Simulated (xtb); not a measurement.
# C2H7FSSi (SMILES FCC[SiH2]S): GFN0-xTB

What is the energy change on altering one bond length of C2H7FSSi at GFN0-xTB? 

The results are computed with xtb 6.7.1.

16 further runs of the same task are left out: 16 set aside as unsound or not needed.

### Step 1. The structure to begin with

C2H7FSSi: 12 atoms, total charge 0, spin state singlet. SMILES: `FCC[SiH2]S`. Geometry: relaxed at GFN2-xTB. This is one conformer, not always the lowest.

Bond lengths: F1–C2 1.376 Å, C2–C3 1.516 Å, C3–Si4 1.899 Å, Si4–S5 2.154 Å, C2–H6 1.095 Å, C2–H7 1.094 Å, C3–H8 1.090 Å, C3–H9 1.091 Å, Si4–H10 1.462 Å, Si4–H11 1.457 Å, S5–H12 1.322 Å. Some angles: F1–C2–C3 110.4°, C2–C3–Si4 111.3°, C3–Si4–S5 104.7°, F1–C2–H6 106.4°, F1–C2–H7 106.2°, C3–C2–H6 112.4°, C3–C2–H7 111.5°, C2–C3–H8 108.3°, C2–C3–H9 109.2°, Si4–C3–H8 111.2°.

### Step 2. Energy and forces at GFN0-xTB

The input, coord:

```
$coord
     -1.474969034793      4.046187091742      0.427531638435  f
     -0.103462505323      2.619651737524      2.115491704735  c
     -0.416495637868     -0.170226529306      1.548025846771  c
      0.336938168021     -0.891648374643     -1.885455343584  si
      0.084262887897     -4.943920384507     -2.167818221126  s
     -0.793552691514      3.121940941449      4.000285644175  h
      1.865027404177      3.219639782092      1.911703639455  h
      0.810333459501     -1.231005392104      2.817657240862  h
     -2.354579854022     -0.734158599417      1.970228457535  h
      2.930284917890     -0.165936851003     -2.505002053543  h
     -1.493242686418      0.202710921389     -3.626271049589  h
      0.609455572453     -5.073234343215     -4.606396401388  h
$end
```

Launch:

```bash
xtb --gfn0 --grad -- coord > coord.out 2> xtb.err
```

What it wrote:

```text
* xtb version 6.7.1
   ID    Z sym.   atoms
    1    9 f      1
    2    6 c      2, 3
    3   14 si     4
    4   16 s      5
    5    1 h      6-12

           -------------------------------------------------
          |                Calculation Setup                |
           -------------------------------------------------

          program call               : xtb --gfn0 --grad -- coord
          coordinate file            : coord
          omp threads                :                     1

########################################################################
[WARNING] Please study the warnings concerning your input carefully
-1- prog_main_parseArguments: The use of '--gfn0' is discouraged, please use '--gfn 0' next time
########################################################################

           -------------------------------------------------
          |                 G F N 0 - x T B                 |
           -------------------------------------------------

      * Hamiltonian:
        H0-scaling (s, p, d)           2.000000    2.486800    2.270000
        zeta-weighting                 1.000000
      * Dispersion:
        s8                             2.850000
        a1                             0.800000
        a2                             4.600000
        s9                             0.000000
      * Repulsion:
        kExp                           1.500000
        rExp                           1.000000
      * Coulomb:
        alpha                          0.000000
        third order                    atomic
        anisotropic                    false
      * Polar bond correction:
        rad-shift                      0.053700
        strength                      -0.012900
        en-exp                         3.484700
        en-scale                       0.509700

          ...................................................
          :                      SETUP                      :
          :.................................................:
          :  # basis functions                  46          :
          :  # atomic orbitals                  44          :
          :  # shells                           26          :
          :  # electrons                        32          :
          :  electronic temp.          300.0000000     K    :
          :  accuracy                    1.0000000          :
          :  -> integral cutoff          0.2500000E+02      :
          :  -> integral neglect         0.1000000E-07      :
          ...................................................
  Checking positiv definite overlap ...  done.

         #    Occupation            Energy/Eh            Energy/eV
      -------------------------------------------------------------
         1        2.0000           -0.8145271             -22.1644
       ...           ...                  ...                  ...
        10        2.0000           -0.4774069             -12.9909
        11        2.0000           -0.4756702             -12.9436
        12        2.0000           -0.4448702             -12.1055
        13        2.0000           -0.4381612             -11.9230
        14        2.0000           -0.4322335             -11.7617
        15        2.0000           -0.4266351             -11.6093
        16        2.0000           -0.4207500             -11.4492 (HOMO)
        17                         -0.2347326              -6.3874 (LUMO)
        18                         -0.2130301              -5.7968
        19                         -0.2051153              -5.5815
        20                         -0.1758958              -4.7864
        21                         -0.1429556              -3.8900
       ...                                ...                  ...
        44                          0.9020010              24.5447
      -------------------------------------------------------------
                  HL-Gap            0.1860174 Eh            5.0618 eV
             Fermi-level            0.0000000 Eh            0.0000 eV

 EHT (total)                   0 d,  0 h,  0 min,  0.003 sec
 EHT setup                      ...        0 min,  0.000 sec (  1.784%)
 Coordination number            ...        0 min,  0.000 sec (  1.035%)
 EEQ model density              ...        0 min,  0.000 sec (  1.171%)
 D4 Dispersion                  ...        0 min,  0.000 sec (  4.359%)
 Integral evaluation            ...        0 min,  0.001 sec ( 27.336%)
 Cholesky factorization         ...        0 min,  0.000 sec (  1.758%)
 Zeroth order Hamiltonian       ...        0 min,  0.000 sec ( 16.345%)
 Gradient calculation           ...        0 min,  0.001 sec ( 42.772%)

         :::::::::::::::::::::::::::::::::::::::::::::::::::::
         ::                     SUMMARY                     ::
         :::::::::::::::::::::::::::::::::::::::::::::::::::::
         :: total energy             -17.112207558168 Eh    ::
         :: gradient norm              0.035710110630 Eh/a0 ::
         :: HOMO-LUMO gap              5.061792283113 eV    ::
         ::.................................................::
         :: H0 energy                -17.179514568583 Eh    ::
         :: repulsion energy           0.154875337082 Eh    ::
         :: electrostat energy        -0.071542297407 Eh    ::
         :: -> Gsolv                   0.000000000000 Eh    ::
         ::    -> Gsasa                0.000000000000 Eh    ::
         ::    -> Gshift               0.000000000000 Eh    ::
         :: dispersion energy         -0.003186456104 Eh    ::
         :: short-range corr.         -0.012839573155 Eh    ::
         :: add. restraining           0.000000000000 Eh    ::
         :: total charge              -0.000000000000 e     ::
         :::::::::::::::::::::::::::::::::::::::::::::::::::::

           -------------------------------------------------
          |                Property Printout                |
           -------------------------------------------------

    * Orbital Energies and Occupations

         #    Occupation            Energy/Eh            Energy/eV
      -------------------------------------------------------------
         1        2.0000           -0.8145271             -22.1644
       ...           ...                  ...                  ...
         4        2.0000           -0.6004842             -16.3400
         5        2.0000           -0.5825010             -15.8507
         6        2.0000           -0.5459596             -14.8563
         7        2.0000           -0.5267826             -14.3345
         8        2.0000           -0.5206496             -14.1676
         9        2.0000           -0.5082721             -13.8308
        10        2.0000           -0.4774069             -12.9909
        11        2.0000           -0.4756702             -12.9436
        12        2.0000           -0.4448702             -12.1055
        13        2.0000           -0.4381612             -11.9230
        14        2.0000           -0.4322335             -11.7617
        15        2.0000           -0.4266351             -11.6093
        16        2.0000           -0.4207500             -11.4492 (HOMO)
        17                         -0.2347326              -6.3874 (LUMO)
        18                         -0.2130301              -5.7968
        19                         -0.2051153              -5.5815
        20                         -0.1758958              -4.7864
        21                         -0.1429556              -3.8900
        22                         -0.1248320              -3.3969
        23                         -0.1080388              -2.9399
        24                         -0.1042257              -2.8361
        25                         -0.0977102              -2.6588
        26                         -0.0810575              -2.2057
        27                         -0.0720707              -1.9611
       ...                                ...                  ...
        44                          0.9020010              24.5447
      -------------------------------------------------------------
                  HL-Gap            0.1860174 Eh            5.0618 eV
             Fermi-level            0.0000000 Eh            0.0000 eV

     #   Z          covCN         q      C6AA      α(0)
     1   9          0.784    -0.247    11.785     3.954
     2   6          3.629     0.142    20.813     6.640
     3   6          3.701    -0.471    35.077     8.567
     4  14          3.611     0.507   137.755    21.746
     5  16          1.798    -0.201   146.922    20.437
     6   1          0.924     0.045     2.382     2.414
     7   1          0.924     0.039     2.466     2.456
     8   1          0.925     0.135     1.496     1.913
     9   1          0.924     0.154     1.365     1.827
    10   1          0.919    -0.092     5.308     3.603
    11   1          0.920    -0.079     4.868     3.451
    12   1          0.923     0.068     2.108     2.270

 Mol. C6AA /au·bohr⁶  :       2388.695509
 Mol. C8AA /au·bohr⁸  :      85553.136958
 Mol. α(0) /au        :         79.278640

Wiberg/Mayer (AO) data.
largest (>0.10) Wiberg bond orders for each atom

 ---------------------------------------------------------------------------
     #   Z sym  total        # sym  WBO       # sym  WBO       # sym  WBO
 ---------------------------------------------------------------------------
     1   9      1.005 --     2      0.892
     2   6      3.867 --     3      1.012     6      0.973     7      0.971
                             1      0.892
     3   6      3.910 --     2      1.012     8      0.950     9      0.950
                             4      0.943
     4  14      3.959 --     5      1.086     3      0.943    11      0.887
                            10      0.886
     5  16      2.067 --     4      1.086    12      0.928
     6   1      1.009 --     2      0.973
     7   1      1.007 --     2      0.971
     8   1      0.982 --     3      0.950
     9   1      0.987 --     3      0.950
    10   1      0.921 --     4      0.886
    11   1      0.924 --     4      0.887
    12   1      0.969 --     5      0.928
 ---------------------------------------------------------------------------

Topologies differ in total number of bonds
Writing topology from bond orders to xtbtopo.mol

 dipole moment from electron density (au)
     X       Y       Z
   0.5352   0.1690   0.2671  total (Debye):    1.580

           -------------------------------------------------
          | TOTAL ENERGY              -17.112207558168 Eh   |
          | GRADIENT NORM               0.035710110630 Eh/α |
          | HOMO-LUMO GAP               5.061792283113 eV   |
           -------------------------------------------------

------------------------------------------------------------------------
------------------------------------------------------------------------
 total:
 * wall-time:     0 d,  0 h,  0 min,  0.010 sec
 *  cpu-time:     0 d,  0 h,  0 min,  0.010 sec
 * ratio c/w:     0.999 speedup
 SCF:
 * wall-time:     0 d,  0 h,  0 min,  0.003 sec
 *  cpu-time:     0 d,  0 h,  0 min,  0.003 sec
 * ratio c/w:     0.999 speedup
```

Standard error:

```text
normal termination of xtb
```

Run time: 0.021 s. Hardware: 1 thread of Arm Neoverse V2, shared host.

(Part 1 of 2 ends here.)
